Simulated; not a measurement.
# (110) slab of zincblende CdTe, 11.5 Å thick as cut, bare faces

Wanted: surface relaxation, gap and band-edge positions (PBEsol, HSE06 and r²SCAN).

Program: an electronic-structure code, PAW, plane waves. These are calculated values, not measurements.

### 1 Starting point

12 atoms (6 Cd, 6 Te); a = 4.589 Å, b = 6.489 Å, c = 24.472 Å, α = 90.00°, β = 90.00°, γ = 90.00°. All atoms were shaken off their sites by about 0.02 Å along each axis.

Plan of the steps: (2) PBEsol relaxation at a 6×4×1 mesh, on 1 × NVIDIA GB300 Max-Q with 8 threads of Arm Neoverse-V2; (3) HSE06 single point at a 4×3×1 mesh, on 1 × NVIDIA GB300 Max-Q with 8 threads of Arm Neoverse-V2; (4) r²SCAN single point at a 4×3×1 mesh, on 1 × NVIDIA GB300 Max-Q with 8 threads of Arm Neoverse-V2.

Coordinates:

```xyz
12
Lattice="3.2446 -3.2446 0.0000 0.0000 0.0000 6.4893 -17.3040 -17.3040 0.0000" Properties=species:S:1:pos:R:3 pbc="T T T"
Cd  -11.0775  -11.1005    6.4571
Cd   -4.6019   -4.6219    0.0351
Cd   -4.5989  -11.0805    0.0036
Cd   -7.8333  -11.0794    3.2395
Cd  -11.0668  -14.3030    3.2283
Cd   -4.5786   -7.8485    3.2267
Te   -6.2506  -12.7130    1.6480
Te  -12.6731  -12.7077    1.6304
Te   -2.9524   -9.4360    1.6338
Te   -6.1978   -9.4679    4.8653
Te   -9.4843  -12.6644    4.8720
Te   -2.9550   -6.2424    4.8484
```

### 2 Relaxing the atoms with PBEsol

Contents of in.yaml:

```yaml
crystal:
  lattice:
    - [3.244638, -3.244638, 0.000000]
    - [0.000000, 0.000000, 6.489277]
    - [-17.303984, -17.303984, 0.000000]
  atoms:
    - { symbol: Cd, position: [0.003546, 0.995049, 0.640837] }
    - { symbol: Cd, position: [0.003092, 0.005406, 0.266523] }
    - { symbol: Cd, position: [0.998811, 0.000560, 0.453059] }
    - { symbol: Cd, position: [0.500224, 0.499206, 0.546484] }
    - { symbol: Cd, position: [0.498709, 0.497476, 0.733063] }
    - { symbol: Cd, position: [0.503893, 0.497235, 0.359081] }
    - { symbol: Te, position: [0.995849, 0.253959, 0.547955] }
    - { symbol: Te, position: [0.005336, 0.251243, 0.733382] }
    - { symbol: Te, position: [0.999124, 0.251763, 0.357965] }
    - { symbol: Te, position: [0.503928, 0.749747, 0.452660] }
    - { symbol: Te, position: [0.490056, 0.750780, 0.639986] }
    - { symbol: Te, position: [0.506589, 0.747138, 0.265762] }
kpoints:
  mp_grid: { grid: [6, 4, 1] }
hamiltonian:
  xc: pbesol
scf:
  occupations: { method: fermi_dirac, width: 0.01 }
relax:
  f_tol: 0.03
  max_steps: 80
  escape_saddle: false
  adjacent_minimum: "off"
output:
  forces: true
  eigenvalues: true
  populations: true
```

Launch:

```bash
$ dft run in.yaml --threads 8 --pin off --max-ram 118750MiB --runs-dir r --events-out ev --progress --plain --backend cuda --devices 0,
```

The log of this run was not kept. Its report gave:

```
                           item             value
                    plane waves             14267
                       k points                14
                          bands               130
                      electrons               216
SCF iterations of the last step                 6
               free energy (eV)       -90517.0570
        E at zero smearing (eV)       -90517.0570
              Fermi energy (eV)             2.390
           largest force (eV/Å)  0.011 on atom 11
```

Wall time 10 s (1 × NVIDIA GB300 Max-Q with 8 threads of Arm Neoverse-V2, shared host); peak host memory 2.1 GiB.

The walk:

```csv
accepted step,energy change (eV),largest force component (eV/Å),SCF cycles
1,0.000,1.016,6
2,-0.511,0.397,5
3,-0.789,0.272,7
4,-0.920,0.090,6
5,-0.943,0.049,7
6,-0.946,0.009,6
```

Largest shifts, less the median shift:

```
atom  shift (Å)      dx      dy      dz
 Cd2      0.767  -0.430  -0.395  -0.497
 Cd5      0.736   0.409   0.420  -0.445
 Te8      0.281  -0.203  -0.148  -0.127
Te12      0.263   0.140   0.198  -0.101
 Cd6      0.168   0.087   0.130   0.062
 Cd1      0.166  -0.125  -0.078   0.076
 Te9      0.114  -0.085  -0.072   0.024
Te11      0.085   0.073   0.032   0.031
```

Bonds in the relaxed cell, counted within a distance cut:

```
 pair  count  mean (Å)  spread (Å)  least   most
Cd–Te     22     2.802       0.031  2.758  2.849
```

Spacing of the frontier levels at a 6×4×1 mesh: 1.21 eV (1.785 to 2.995 eV).

The top filled level lies 5.25 eV and the lowest empty level 4.04 eV below the vacuum level.

### 3 Single point with HSE06

Contents of in.yaml:

```yaml
crystal:
  lattice:
    - [3.244638, -3.244638, 0.000000]
    - [0.000000, 0.000000, 6.489277]
    - [-17.303984, -17.303984, 0.000000]
  atoms:
    - { symbol: Cd, position: [0.000054, 0.019597, 0.646680] }
    - { symbol: Cd, position: [0.001512, 0.941548, 0.290330] }
    - { symbol: Cd, position: [0.000902, 0.013602, 0.456369] }
    - { symbol: Cd, position: [0.500448, 0.513567, 0.543091] }
    - { symbol: Cd, position: [0.500759, 0.441704, 0.709112] }
    - { symbol: Cd, position: [0.500985, 0.519558, 0.352813] }
    - { symbol: Te, position: [0.000482, 0.262258, 0.549635] }
    - { symbol: Te, position: [0.000641, 0.244503, 0.743498] }
    - { symbol: Te, position: [0.000992, 0.268279, 0.362491] }
    - { symbol: Te, position: [0.500864, 0.762282, 0.449833] }
    - { symbol: Te, position: [0.500098, 0.768342, 0.636948] }
    - { symbol: Te, position: [0.501421, 0.744323, 0.255957] }
kpoints:
  mp_grid: { grid: [4, 3, 1] }
hamiltonian:
  xc: hse06
scf:
  occupations: { method: fermi_dirac, width: 0.01 }
output:
  forces: true
  eigenvalues: true
  populations: true
  eigenstates: { kpoints: [[0, 0, 0]], e_range: [-4.0, 4.0], localisation: true }
```

Launch:

```bash
$ dft run in.yaml --threads 8 --pin off --max-ram 118750MiB --runs-dir r --events-out ev --progress --plain --backend cuda --devices 0,
```

From the report of the run (the log itself wasn't saved):

```csv
item,value
plane waves,14267
k points,7
bands,130
electrons,216
SCF iterations,23
outer exchange loops,3
free energy (eV),-91460.8625
E at zero smearing (eV),-91460.8625
Fermi energy (eV),2.411
largest force (eV/Å),0.153 on atom 8
```

Run time: 27 s. Hardware: 1 × NVIDIA GB300 Max-Q with 8 threads of Arm Neoverse-V2, shared host; peak host memory 3.9 GiB.

Top filled level 1.374 eV, lowest empty level 3.448 eV: 2.07 eV apart at a 4×3×1 mesh.

On these atoms HSE06 leaves forces up to 0.15 eV/Å (on Te8), as they were relaxed at another level of theory (and may have been on other k points).

Planar mean of the electrostatic potential energy along c, from the vacuum level:

| z (Å) | v (eV) |
| --- | --- |
| 0.00 | 0.00 |
| 0.41 | 0.00 |
| 0.82 | 0.00 |
| 1.22 | 0.00 |
| 1.63 | 0.00 |
| 2.04 | 0.00 |
| 2.45 | 0.00 |
| 2.86 | 0.00 |
| 3.26 | 0.00 |
| 3.67 | -0.02 |
| 4.08 | -0.06 |
| 4.49 | -0.18 |
| 4.89 | -0.58 |
| 5.30 | -1.87 |
| 5.71 | -3.37 |
| 6.25 | -3.34 |
| 6.66 | -5.99 |
| 7.07 | -6.83 |
| 7.48 | -5.51 |
| 7.89 | -6.07 |
| 8.29 | -7.43 |
| 8.70 | -6.36 |
| 9.11 | -5.66 |
| 9.52 | -5.16 |
| 9.92 | -3.66 |
| 10.33 | -5.22 |
| 10.74 | -5.74 |
| 11.15 | -6.00 |
| 11.56 | -6.72 |
| 11.96 | -4.62 |
| 12.37 | -3.93 |
| 12.78 | -6.39 |
| 13.19 | -6.37 |
| 13.60 | -5.63 |
| 14.00 | -5.66 |
| 14.41 | -3.85 |
| 14.82 | -4.61 |
| 15.23 | -5.70 |
| 15.63 | -5.92 |
| 16.04 | -7.36 |
| 16.45 | -6.61 |
| 16.86 | -5.43 |
| 17.27 | -6.40 |
| 17.67 | -6.64 |
| 18.08 | -3.97 |
| 18.63 | -3.32 |
| 19.03 | -2.51 |
| 19.44 | -0.81 |
| 19.85 | -0.26 |
| 20.26 | -0.08 |
| 20.66 | -0.03 |
| 21.07 | -0.01 |
| 21.48 | 0.00 |
| 21.89 | 0.00 |
| 22.30 | 0.00 |
| 22.70 | 0.00 |
| 23.11 | 0.00 |
| 23.52 | 0.00 |
| 23.93 | 0.00 |
| 24.34 | 0.00 |

The top filled level lies 5.74 eV and the lowest empty level 3.66 eV below the vacuum level.

### 4 r²SCAN on the same atoms

Changes to in.yaml since step 3:

```diff
@@ -21,3 +21,3 @@
 hamiltonian:
-  xc: hse06
+  xc: r2scan
 scf:
```

Launch:

```bash
$ dft run in.yaml --threads 8 --pin off --max-ram 118750MiB --runs-dir r --events-out ev --progress --plain --backend cuda --devices 0,
```

The log of this run was not kept. Its report gave:

```
                   item            value
            plane waves            18567
               k points                7
                  bands              130
              electrons              216
         SCF iterations                8
       free energy (eV)      -91583.7432
E at zero smearing (eV)      -91583.7432
      Fermi energy (eV)            2.476
   largest force (eV/Å)  0.185 on atom 8
```

Run time: 3.3 s. Hardware: 1 × NVIDIA GB300 Max-Q with 8 threads of Arm Neoverse-V2, shared host; peak host memory 3.3 GiB.

Top filled level 1.618 eV, lowest empty level 3.335 eV: 1.72 eV apart at a 4×3×1 mesh.

On these atoms r²SCAN leaves forces up to 0.18 eV/Å (on Te8), as they were relaxed at another level of theory (and may have been on other k points).

The top filled level lies 5.49 eV and the lowest empty level 3.77 eV below the vacuum level.

### 5 Outcome

| level | time | k points | top filled to lowest empty (eV) | top filled below vacuum (eV) |
| --- | --- | --- | --- | --- |
| PBEsol, relaxation | 10 s (GPU) | 6×4×1 | 1.21 | 5.25 |
| HSE06 | 27 s (GPU) | 4×3×1 | 2.07 | 5.74 |
| r²SCAN | 3.3 s (GPU) | 4×3×1 | 1.72 | 5.49 |

```
     quantity                             value
   relaxation  6 recorded steps, 0.95 eV gained
largest shift                      0.77 Å (Cd2)
   mean bonds                     Cd–Te 2.802 Å
```

**Reading.** The relaxation lowers the energy by 0.95 eV; the largest shift is 0.77 Å (Cd2). At the same k points, r²SCAN gives a spacing 0.36 eV smaller than the 2.07 eV of HSE06. The relaxation ran on other k points, so part of any difference from the later rows can come from the mesh. The HSE06 single point took about 8.2 times as long as the r²SCAN one on the same kind of device. No spin–orbit coupling is included; with elements this heavy it would shift the edges.
